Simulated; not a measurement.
# C3H10OSi: molecular dynamics

Aim: follow the molecule's vibrations and see whether its bonds hold. The start is relaxed first. Runs: 100 steps of 0.5 fs under a Nosé-Hoover thermostat at 300 K; 100 steps of 0.25 fs at constant energy (fourth-order Milne integrator), with velocities drawn for 200 K; 100 steps of 0.5 fs at constant energy, with velocities drawn for 700 K. SMILES of the start: C[Si](C)(C)O.

Program: an electronic-structure code. Level of theory: RKS LDA/STO-3G. These are calculated values, not measurements.

**1. Starting point**

Bond lengths: Si1–O2 1.680 Å, O2–H3 1.010 Å, Si1–C4 1.870 Å, C4–H5 1.110 Å, C4–H6 1.110 Å, C4–H7 1.110 Å, Si1–C8 1.869 Å, C8–H9 1.110 Å, C8–H10 1.110 Å, C8–H11 1.110 Å, Si1–C12 1.869 Å, C12–H13 1.110 Å, C12–H14 1.110 Å, C12–H15 1.110 Å. Angles (14 of 25 angles, heavy atoms first): O2–Si1–C4 109.4°, O2–Si1–C8 109.5°, O2–Si1–C12 109.5°, C4–Si1–C8 109.5°, C4–Si1–C12 109.5°, C8–Si1–C12 109.5°, Si1–O2–H3 109.5°, Si1–C4–H5 109.5°, Si1–C4–H6 109.5°, Si1–C4–H7 109.5°, Si1–C8–H9 109.5°, Si1–C8–H10 109.5°, Si1–C8–H11 109.5°, Si1–C12–H13 109.5°.

As a file:

```xyz
15

Si    0.0000    0.0000    0.0000
O     0.0000    0.0000    1.6800
H    -0.9095   -0.2814    2.0171
C     1.7634    0.0000   -0.6227
H     2.1111   -1.0463   -0.7509
H     1.8119    0.5276   -1.5981
H     2.4154    0.5187    0.1108
C    -0.8808    1.5259   -0.6227
H    -1.9334    1.2723   -0.8671
H    -0.8624    2.3106    0.1622
H    -0.3704    1.9025   -1.5336
C    -0.8808   -1.5259   -0.6227
H    -1.3804   -2.0377    0.2261
H    -1.6409   -1.2332   -1.3768
H    -0.1449   -2.2146   -1.0879
```

**2. Relaxing the start**

input.yaml reads:

```yaml
crystal:
  periodic: [false, false, false]
  atoms:
    - { symbol: Si, position_ang: [0.0, 0.0, 0.0] }
    - { symbol: O, position_ang: [0.0, 0.0, 1.68] }
    - { symbol: H, position_ang: [-0.9095, -0.2814, 2.0171] }
    - { symbol: C, position_ang: [1.7634, 0.0, -0.6227] }
    - { symbol: H, position_ang: [2.1111, -1.0463, -0.7509] }
    - { symbol: H, position_ang: [1.8119, 0.5276, -1.5981] }
    - { symbol: H, position_ang: [2.4154, 0.5187, 0.1108] }
    - { symbol: C, position_ang: [-0.8808, 1.5259, -0.6227] }
    - { symbol: H, position_ang: [-1.9334, 1.2723, -0.8671] }
    - { symbol: H, position_ang: [-0.8624, 2.3106, 0.1622] }
    - { symbol: H, position_ang: [-0.3704, 1.9025, -1.5336] }
    - { symbol: C, position_ang: [-0.8808, -1.5259, -0.6227] }
    - { symbol: H, position_ang: [-1.3804, -2.0377, 0.2261] }
    - { symbol: H, position_ang: [-1.6409, -1.2332, -1.3768] }
    - { symbol: H, position_ang: [-0.1449, -2.2146, -1.0879] }
basis:
  gaussian: { orbitals: STO-3G }
hamiltonian:
  xc: lda
relax:
  f_tol: 0.02
  max_steps: 40
```

Command:

```sh
$ dft run input.yaml --threads 1 --pin off --max-ram 2048MiB --backend cpu --events-out ev --progress --plain --runs-dir out
```

What it wrote, cut to the lines that bear on the results:

```text
Warning: RAYON_NUM_THREADS=1 ignored (pool sized by the plan → 1); use --threads N
[...]
Functional definition: SPW92
[...]
558 factors; integrals over basis functions are off by at most 1.1e-5 eV
[...]
mean field -12962.67953629 eV, -476.3696865388 hartree, gradient 6.4e-5 eV, S^2 0.000000; 0 other end points of the search recorded, 0 dependent functions left out
[...]
reference -12962.67956249 eV, -476.3696875016 hartree; 25, 25 occupied and 14, 14 virtual orbitals, 558 factors
relax step   1: F+E_penalty+E_count = -12962.67953629 eV  Δ(F+E_penalty+E_count) = +0.000e0 eV  max|allowed force component| = 1.274e0 eV/Å  Δτ_max = 0.0000 Å  (22 SCF iters, accepted)
[...]
relax step   8: F+E_penalty+E_count = -12962.86308227 eV  Δ(F+E_penalty+E_count) = -1.294e-3 eV  max|allowed force component| = 3.553e-1 eV/Å  Δτ_max = 0.1347 Å  (23 SCF iters, accepted)
[...]
relax step   9: F+E_penalty+E_count = -12962.88115777 eV  Δ(F+E_penalty+E_count) = -1.808e-2 eV  max|allowed force component| = 4.605e-2 eV/Å  Δτ_max = 0.1394 Å  (23 SCF iters, accepted)
[...]
560 factors; integrals over basis functions are off by at most 3.5e-5 eV
mean field -12962.88531598 eV, -476.3772488032 hartree, gradient 1.8e-5 eV, S^2 0.000000; 0 other end points of the search recorded, 0 dependent functions left out
[...]
reference -12962.88534284 eV, -476.3772497900 hartree; 25, 25 occupied and 14, 14 virtual orbitals, 560 factors
```

**3. The log goes on: start relaxed**

Output, continued, cut to the lines that bear on the results:

```text
relax step  10: F+E_penalty+E_count = -12962.88531598 eV  Δ(F+E_penalty+E_count) = -4.158e-3 eV  max|allowed force component| = 4.370e-2 eV/Å  Δτ_max = 0.0990 Å  (23 SCF iters, accepted)
[...]
relax step  15: F+E_penalty+E_count = -12962.88899835 eV  Δ(F+E_penalty+E_count) = -2.819e-4 eV  max|allowed force component| = 3.679e-2 eV/Å  Δτ_max = 0.0487 Å  (24 SCF iters, accepted)
[...]
Atom 11 at    -0.871784    -1.511238    -0.773504 Å, force    -0.005080    -0.003568    -0.004805 eV/Å
Atom 12 at    -1.908746    -1.597254    -0.421751 Å, force     0.006733    -0.000064    -0.002639 eV/Å
Atom 13 at    -0.899885    -1.396766    -1.865606 Å, force    -0.000262    -0.001916     0.007357 eV/Å
Atom 14 at    -0.358587    -2.455464    -0.548115 Å, force    -0.003249     0.007244    -0.000948 eV/Å
Dipole moment:    -0.226675     0.005232    -0.098492 e Å
```

It took 16 s on 1 thread of AMD EPYC 9R45 (Zen 5), shared host; peak memory 0.14 GiB.

Step by step:

| step | energy from step 1 (eV) | largest force component (eV/Å) |
| --- | --- | --- |
| 1 | 0.0000 | 1.2743 |
| 2 | -0.1248 | 0.4522 |
| 3 | -0.1441 | 0.2541 |
| 4 | -0.1658 | 0.2307 |
| 5x | -0.1523 | 0.6780 |
| 6 | -0.1757 | 0.0506 |
| 7 | -0.1823 | 0.1341 |
| 8 | -0.1835 | 0.3553 |
| 9 | -0.2016 | 0.0461 |
| 10 | -0.2058 | 0.0437 |
| 11x | -0.1885 | 0.7008 |
| 12 | -0.2073 | 0.1617 |
| 13 | -0.2086 | 0.0645 |
| 14 | -0.2092 | 0.0030 |
| 15 | -0.2095 | 0.0368 |
| 16 | -0.2095 | 0.0074 |

Step 1 is the start. 2 steps were tried and not accepted (5, 11; marked x where the table lists them).

After: Bond lengths: Si1–O2 1.709 Å, O2–H3 1.027 Å, Si1–C4 1.862 Å, C4–H5 1.098 Å, C4–H6 1.098 Å, C4–H7 1.098 Å, Si1–C8 1.874 Å, C8–H9 1.098 Å, C8–H10 1.098 Å, C8–H11 1.098 Å, Si1–C12 1.874 Å, C12–H13 1.098 Å, C12–H14 1.098 Å, C12–H15 1.098 Å. Angles (14 of 25 angles, heavy atoms first): O2–Si1–C4 104.9°, O2–Si1–C8 111.9°, O2–Si1–C12 111.9°, C4–Si1–C8 110.2°, C4–Si1–C12 110.2°, C8–Si1–C12 107.7°, Si1–O2–H3 103.1°, Si1–C4–H5 111.1°, Si1–C4–H6 110.8°, Si1–C4–H7 111.1°, Si1–C8–H9 111.7°, Si1–C8–H10 111.4°, Si1–C8–H11 110.2°, Si1–C12–H13 111.7°.

**4. Run 1**

100 steps of 0.5 fs under a Nosé-Hoover thermostat at 300 K, from the relaxed start.

input.yaml reads:

```yaml
crystal:
  periodic: [false, false, false]
  atoms:
    - { symbol: Si, position_ang: [0.007183, -0.052192, 0.007772] }
    - { symbol: O, position_ang: [0.149371, -0.225441, 1.702065] }
    - { symbol: H, position_ang: [-0.828013, -0.278748, 2.01382] }
    - { symbol: C, position_ang: [1.759922, 0.050719, -0.611593] }
    - { symbol: H, position_ang: [2.323817, -0.855616, -0.355065] }
    - { symbol: H, position_ang: [1.781419, 0.163698, -1.703529] }
    - { symbol: H, position_ang: [2.284942, 0.90945, -0.173214] }
    - { symbol: C, position_ang: [-0.937077, 1.497454, -0.460003] }
    - { symbol: H, position_ang: [-1.976118, 1.462681, -0.106018] }
    - { symbol: H, position_ang: [-0.466306, 2.395756, -0.039465] }
    - { symbol: H, position_ang: [-0.961838, 1.611462, -1.552095] }
    - { symbol: C, position_ang: [-0.871784, -1.511238, -0.773504] }
    - { symbol: H, position_ang: [-1.908746, -1.597254, -0.421751] }
    - { symbol: H, position_ang: [-0.899885, -1.396766, -1.865606] }
    - { symbol: H, position_ang: [-0.358587, -2.455464, -0.548115] }
basis:
  gaussian: { orbitals: STO-3G }
hamiltonian:
  xc: lda
md:
  timestep: 0.5
  n_steps: 100
  ensemble: nvt_nose_hoover
  temperature: 300.0
  initial_velocities: maxwell_boltzmann
  seed: 989147
```

Command:

```sh
$ dft run input.yaml --threads 1 --pin off --max-ram 2048MiB --backend cpu --events-out ev --progress --plain --runs-dir out
```

What it wrote, cut to the lines that bear on the results:

```text
Warning: RAYON_NUM_THREADS=1 ignored (pool sized by the plan → 1); use --threads N
[...]
[... 1 set-up line as earlier in the session ...]
[...]
560 factors; integrals over basis functions are off by at most 1.6e-5 eV
[...]
mean field -12962.88907071 eV, -476.3773867869 hartree, gradient 4.3e-5 eV, S^2 0.000000; 0 other end points of the search recorded, 0 dependent functions left out
[...]
reference -12962.88909731 eV, -476.3773877644 hartree; 25, 25 occupied and 14, 14 virtual orbitals, 560 factors
[...]
md step    36: t =    18.00 fs  T =   156.3 K  F+E_penalty+E_count = -12962.64164572 eV  E_kin = 0.262623 eV  conserved = -12962.38246245 eV  (26 SCF iters)
[...]
md step    47: t =    23.50 fs  T =   195.1 K  F+E_penalty+E_count = -12962.70530723 eV  E_kin = 0.327796 eV  conserved = -12962.38423918 eV  (26 SCF iters)
md step    48: t =    24.00 fs  T =   186.5 K  F+E_penalty+E_count = -12962.69061358 eV  E_kin = 0.313378 eV  conserved = -12962.38430328 eV  (26 SCF iters)
```

**5. More of the same log: dynamics from the start**

Output, continued, cut to the lines that bear on the results:

```text
md step    49: t =    24.50 fs  T =   162.6 K  F+E_penalty+E_count = -12962.64954828 eV  E_kin = 0.273197 eV  conserved = -12962.38373563 eV  (25 SCF iters)
[...]
md step    62: t =    31.00 fs  T =    88.9 K  F+E_penalty+E_count = -12962.52004604 eV  E_kin = 0.149308 eV  conserved = -12962.38089973 eV  (19 SCF iters)
[...]
Atom 11 at    -0.863355    -1.587267    -0.732553 Å, force     1.123515     1.336515     0.731983 eV/Å
Atom 12 at    -1.843420    -1.738116    -0.278904 Å, force    -0.190155    -0.370094    -0.050139 eV/Å
Atom 13 at    -0.953463    -1.369046    -1.794285 Å, force    -0.216533    -0.399336    -0.447785 eV/Å
Atom 14 at    -0.168406    -2.425319    -0.552122 Å, force    -0.560347    -0.086005    -0.220813 eV/Å
Dipole moment:    -0.226091    -0.022851    -0.093458 e Å
```

It took 89 s on 1 thread of AMD EPYC 9R45 (Zen 5), shared host; peak memory 0.12 GiB.

**6. The trajectory**

One step in 6; energies are changes from step 0:

| time (fs) | T (K) | potential energy change (meV/atom) | conserved energy change (meV/atom) |
| --- | --- | --- | --- |
| 0.0 | 300 | 0.0 | 0.00 |
| 3.0 | 163 | 15.6 | 0.22 |
| 6.0 | 104 | 22.2 | 0.20 |
| 9.0 | 179 | 13.7 | 0.07 |
| 12.0 | 153 | 16.9 | 0.25 |
| 15.0 | 160 | 15.9 | 0.11 |
| 18.0 | 156 | 16.5 | 0.17 |
| 21.0 | 176 | 14.4 | 0.21 |
| 24.0 | 186 | 13.2 | 0.04 |
| 27.0 | 54 | 28.3 | 0.26 |
| 30.0 | 107 | 22.4 | 0.15 |
| 33.0 | 180 | 14.2 | 0.05 |
| 36.0 | 115 | 22.0 | 0.26 |
| 39.0 | 168 | 16.1 | 0.07 |
| 42.0 | 145 | 18.8 | 0.15 |
| 45.0 | 112 | 22.9 | 0.24 |
| 48.0 | 172 | 16.1 | 0.05 |
| 50.0 | 101 | 24.5 | 0.26 |

time (fs), T (K) and a bar:
```
      0.0        300 ##############################
      2.0        190 ################
      4.5        169 #############
      6.5         83 ##
      8.5        146 ##########
     11.0        177 ##############
     13.0        172 ##############
     15.0        160 ############
     17.5        125 ########
     19.5        223 ####################
     21.5        164 #############
     24.0        186 ################
     26.0         64 
     28.5        116 #######
     30.5         93 ####
     32.5        155 ############
     35.0        144 ##########
     37.0        134 #########
     39.0        168 #############
     41.5        120 #######
     43.5        177 ##############
     45.5         99 #####
     48.0        172 ##############
     50.0        101 #####
```

**7. Snapshots as a file**

Extended XYZ, with forces in eV/Å:

```xyz
15
time_fs=7.0 T=75 dE=0.3822
Si    0.010   -0.048    0.004   -1.853   -0.542    0.766
O     0.159   -0.241    1.717   -0.075    0.197   -0.492
H    -0.815   -0.326    2.036    0.029    0.013   -0.102
C     1.700    0.059   -0.600    1.638    2.279   -0.185
H     2.285   -0.812   -0.375    0.642   -0.760    0.275
H     1.714    0.204   -1.683   -0.029   -0.117   -0.305
H     2.228    0.980   -0.180   -0.651   -1.390   -0.375
C    -0.904    1.522   -0.495   -1.177   -1.323    2.413
H    -1.969    1.413   -0.083    1.549    0.732   -0.812
H    -0.360    2.336   -0.019   -0.295    0.585    0.207
H    -0.903    1.684   -1.547   -0.201    0.082   -1.386
C    -0.879   -1.548   -0.765    0.419    1.835   -0.403
H    -1.942   -1.619   -0.444    0.774   -0.469   -0.021
H    -0.855   -1.334   -1.856   -0.151   -0.488    0.436
H    -0.220   -2.393   -0.547   -0.619   -0.632   -0.017
15
time_fs=14.5 T=181 dE=0.2028
Si   -0.016   -0.053    0.013   -0.454   -0.497    0.690
O     0.168   -0.251    1.717   -0.320    0.179   -0.446
H    -0.806   -0.374    2.029    0.058    0.002    0.059
C     1.691    0.083   -0.614    0.703    0.154    0.133
H     2.302   -0.790   -0.370    0.048   -0.175   -0.046
H     1.649    0.193   -1.702    0.322    0.196   -0.076
H     2.175    0.957   -0.142   -0.028   -0.124   -0.443
C    -0.859    1.525   -0.502   -1.507    0.822    0.643
H    -1.923    1.599   -0.180    0.399   -0.455   -0.134
H    -0.410    2.398   -0.004    0.394   -0.114   -0.273
H    -0.887    1.710   -1.585    0.386   -0.182    0.021
C    -0.853   -1.536   -0.758   -0.213   -1.181   -0.197
H    -1.864   -1.805   -0.418   -0.241    0.812   -0.021
H    -0.877   -1.434   -1.853   -0.144    0.118    0.072
H    -0.338   -2.494   -0.568    0.598    0.446    0.019
15
time_fs=21.5 T=164 dE=0.2378
Si   -0.049   -0.065    0.031    1.361    0.544   -0.807
O     0.168   -0.256    1.705   -0.230   -0.020    0.230
H    -0.786   -0.420    2.049    0.002   -0.005    0.100
C     1.709    0.104   -0.631   -0.673   -2.185   -0.568
H     2.325   -0.803   -0.388   -0.453    0.803   -0.221
H     1.708    0.238   -1.727   -0.075   -0.158    0.266
H     2.174    0.958   -0.216    0.886    1.390    0.809
C    -0.853    1.549   -0.490    2.062    0.282   -1.849
H    -1.878    1.636   -0.279   -2.086    0.138    0.533
H    -0.331    2.435   -0.074   -0.160   -0.477    0.072
H    -0.739    1.649   -1.618   -0.174   -0.239    1.325
C    -0.835   -1.553   -0.759   -0.216   -0.496    0.279
H    -1.847   -1.705   -0.388   -0.347   -0.207    0.324
H    -0.947   -1.485   -1.835    0.211    0.367   -0.627
H    -0.256   -2.473   -0.567   -0.106    0.263    0.133
15
time_fs=28.5 T=116 dE=0.3199
Si   -0.062   -0.068    0.038    1.373    0.813   -1.045
O     0.161   -0.261    1.699    0.157   -0.067    0.593
H    -0.758   -0.464    2.099   -0.126    0.012   -0.120
C     1.715    0.113   -0.643   -0.082    0.264    0.350
H     2.343   -0.761   -0.420   -0.100    0.001    0.080
H     1.740    0.247   -1.737   -0.311   -0.110    0.075
H     2.237    1.004   -0.231   -0.369   -0.413    0.029
C    -0.847    1.575   -0.495    0.059   -1.365    0.172
H    -1.936    1.659   -0.319    0.511    0.246   -0.038
H    -0.256    2.391   -0.069   -0.327    0.244    0.193
H    -0.627    1.542   -1.562   -0.370    0.447   -0.474
C    -0.841   -1.582   -0.762   -0.159    1.518    0.379
H    -1.841   -1.651   -0.306    0.137   -0.776   -0.316
H    -0.931   -1.421   -1.850    0.035   -0.316    0.302
H    -0.166   -2.406   -0.515   -0.428   -0.496   -0.180
15
time_fs=35.5 T=124 dE=0.3130
Si   -0.052   -0.060    0.030    0.647   -0.026    0.059
O     0.157   -0.267    1.709    0.091    0.097    0.145
H    -0.766   -0.500    2.091   -0.071    0.040   -0.211
C     1.708    0.120   -0.646   -0.387    1.479    1.106
H     2.324   -0.730   -0.421    0.503   -0.937    0.213
H     1.659    0.221   -1.731    0.138    0.256   -0.283
H     2.230    1.019   -0.182   -0.801   -1.028   -0.821
C    -0.826    1.560   -0.504   -2.394    0.248    1.102
H    -1.946    1.769   -0.341    1.700   -0.837   -0.076
H    -0.316    2.392   -0.012    0.332    0.138   -0.099
H    -0.671    1.616   -1.566    0.263    0.350   -1.024
C    -0.847   -1.570   -0.745   -0.522   -0.619   -0.093
H    -1.835   -1.876   -0.328    0.242    0.768   -0.437
H    -0.908   -1.452   -1.849   -0.212   -0.102    0.565
H    -0.247   -2.470   -0.545    0.471    0.174   -0.148
15
time_fs=43.0 T=181 dE=0.2224
Si   -0.030   -0.051    0.020   -0.285   -0.569    0.233
O     0.155   -0.272    1.724   -0.396    0.217   -0.519
H    -0.808   -0.521    1.997    0.112    0.023    0.122
C     1.683    0.118   -0.633    0.018   -0.111   -0.299
H     2.294   -0.765   -0.418    0.239    0.095    0.004
H     1.626    0.262   -1.716    0.116   -0.158   -0.176
H     2.143    1.024   -0.232    0.279   -0.016    0.245
C    -0.824    1.550   -0.517   -0.256    0.842   -0.063
H    -1.895    1.643   -0.288    0.044   -0.063    0.011
H    -0.306    2.380   -0.009   -0.132   -0.101    0.245
H    -0.690    1.799   -1.588   -0.068   -0.634    0.210
C    -0.857   -1.577   -0.722    0.329   -0.120   -0.757
H    -1.869   -1.865   -0.429   -0.102    0.143    0.803
H    -0.962   -1.480   -1.804    0.195    0.480   -0.481
H    -0.195   -2.449   -0.622   -0.092   -0.030    0.423
15
time_fs=50.0 T=101 dE=0.3678
Si   -0.014   -0.052    0.014   -0.856   -0.582    0.195
O     0.143   -0.269    1.723   -0.332    0.225   -0.565
H    -0.824   -0.535    1.959    0.076    0.010    0.211
C     1.667    0.114   -0.631    1.454   -1.971   -1.241
H     2.344   -0.759   -0.415   -0.713    0.746   -0.171
H     1.654    0.251   -1.730   -0.040   -0.107    0.366
H     2.134    0.976   -0.225    0.752    1.326    0.649
C    -0.834    1.563   -0.518    2.398   -0.394   -0.654
H    -1.842    1.501   -0.244   -2.363    0.405    0.306
H    -0.329    2.349    0.070   -0.335    0.104   -0.358
H    -0.710    1.763   -1.622   -0.197   -0.243    1.248
C    -0.863   -1.587   -0.733    1.123    1.337    0.732
H    -1.843   -1.738   -0.279   -0.190   -0.370   -0.050
H    -0.954   -1.369   -1.794   -0.216   -0.399   -0.448
H    -0.168   -2.425   -0.552   -0.560   -0.086   -0.221
```

On run 1: Against a set 300 K the second half averages 130 K with a spread of 35 K; 20 meV/atom has gone into potential energy, and a thermostat that acts over some 100 fs has not made it up in 50 fs. The conserved energy strays from its start by at most 0.28 meV/atom, 1.7 % of the mean kinetic energy, so a step of 0.5 fs is short enough over this time. The bonding pattern survives the run.

**8. Run 2**

100 steps of 0.25 fs at constant energy (fourth-order milne integrator), with velocities drawn for 200 K, starting from the last frame of an earlier run, with new velocities.

input.yaml reads:

```yaml
crystal:
  periodic: [false, false, false]
  atoms:
    - { symbol: Si, position_ang: [-0.013966, -0.051886, 0.01427] }
    - { symbol: O, position_ang: [0.142783, -0.268501, 1.722926] }
    - { symbol: H, position_ang: [-0.824284, -0.534736, 1.959325] }
    - { symbol: C, position_ang: [1.666972, 0.113761, -0.630589] }
    - { symbol: H, position_ang: [2.343779, -0.759306, -0.415469] }
    - { symbol: H, position_ang: [1.653898, 0.250466, -1.729872] }
    - { symbol: H, position_ang: [2.134261, 0.975561, -0.224705] }
    - { symbol: C, position_ang: [-0.83384, 1.562631, -0.518133] }
    - { symbol: H, position_ang: [-1.842113, 1.501244, -0.244064] }
    - { symbol: H, position_ang: [-0.328525, 2.348698, 0.069895] }
    - { symbol: H, position_ang: [-0.710256, 1.762804, -1.621933] }
    - { symbol: C, position_ang: [-0.863355, -1.587267, -0.732553] }
    - { symbol: H, position_ang: [-1.84342, -1.738116, -0.278904] }
    - { symbol: H, position_ang: [-0.953463, -1.369046, -1.794285] }
    - { symbol: H, position_ang: [-0.168406, -2.425319, -0.552122] }
basis:
  gaussian: { orbitals: STO-3G }
hamiltonian:
  xc: lda
md:
  timestep: 0.25
  n_steps: 100
  ensemble: nve_milne
  temperature: 200.0
  initial_velocities: maxwell_boltzmann
  seed: 813338
```

Command:

```sh
$ dft run input.yaml --threads 1 --pin off --max-ram 2048MiB --backend cpu --events-out ev --progress --plain --runs-dir out
```

What it wrote, cut to the lines that bear on the results:

```text
Warning: RAYON_NUM_THREADS=1 ignored (pool sized by the plan → 1); use --threads N
[...]
[... 1 set-up line as earlier in the session ...]
[...]
560 factors; integrals over basis functions are off by at most 1.4e-5 eV
[...]
mean field -12962.52130728 eV, -476.3638717301 hartree, gradient 2.3e-5 eV, S^2 0.000000; 0 other end points of the search recorded, 0 dependent functions left out
[...]
reference -12962.52133355 eV, -476.3638726955 hartree; 25, 25 occupied and 14, 14 virtual orbitals, 560 factors
[...]
md step    36: t =     9.00 fs  T =   206.8 K  F+E_penalty+E_count = -12962.53267619 eV  E_kin = 0.347443 eV  conserved = -12962.18523331 eV  (20 SCF iters)
[...]
md step    47: t =    11.75 fs  T =   226.2 K  F+E_penalty+E_count = -12962.56540257 eV  E_kin = 0.380174 eV  conserved = -12962.18522842 eV  (20 SCF iters)
md step    48: t =    12.00 fs  T =   229.5 K  F+E_penalty+E_count = -12962.57080970 eV  E_kin = 0.385576 eV  conserved = -12962.18523381 eV  (20 SCF iters)
```

**9. The output, continued: dynamics from the last frame of an earlier run**

The log, continued, cut to the lines that bear on the results:

```text
md step    49: t =    12.25 fs  T =   230.1 K  F+E_penalty+E_count = -12962.57188761 eV  E_kin = 0.386658 eV  conserved = -12962.18522942 eV  (20 SCF iters)
[...]
md step    62: t =    15.50 fs  T =   210.9 K  F+E_penalty+E_count = -12962.53960306 eV  E_kin = 0.354370 eV  conserved = -12962.18523272 eV  (20 SCF iters)
[...]
Atom 11 at    -0.890883    -1.547314    -0.734394 Å, force    -0.085580     1.447224    -0.752624 eV/Å
Atom 12 at    -1.956502    -1.481701    -0.466805 Å, force     0.138802    -0.570035     0.170946 eV/Å
Atom 13 at    -0.849749    -1.412306    -1.838081 Å, force     0.112341    -0.571054     0.479138 eV/Å
Atom 14 at    -0.389921    -2.459553    -0.406220 Å, force    -0.303976    -0.382216    -0.153814 eV/Å
Dipole moment:    -0.208121    -0.150482    -0.187052 e Å
```

It took 89 s on 1 thread of AMD EPYC 9R45 (Zen 5), shared host; peak memory 0.11 GiB.

[end of part 1 of 2]
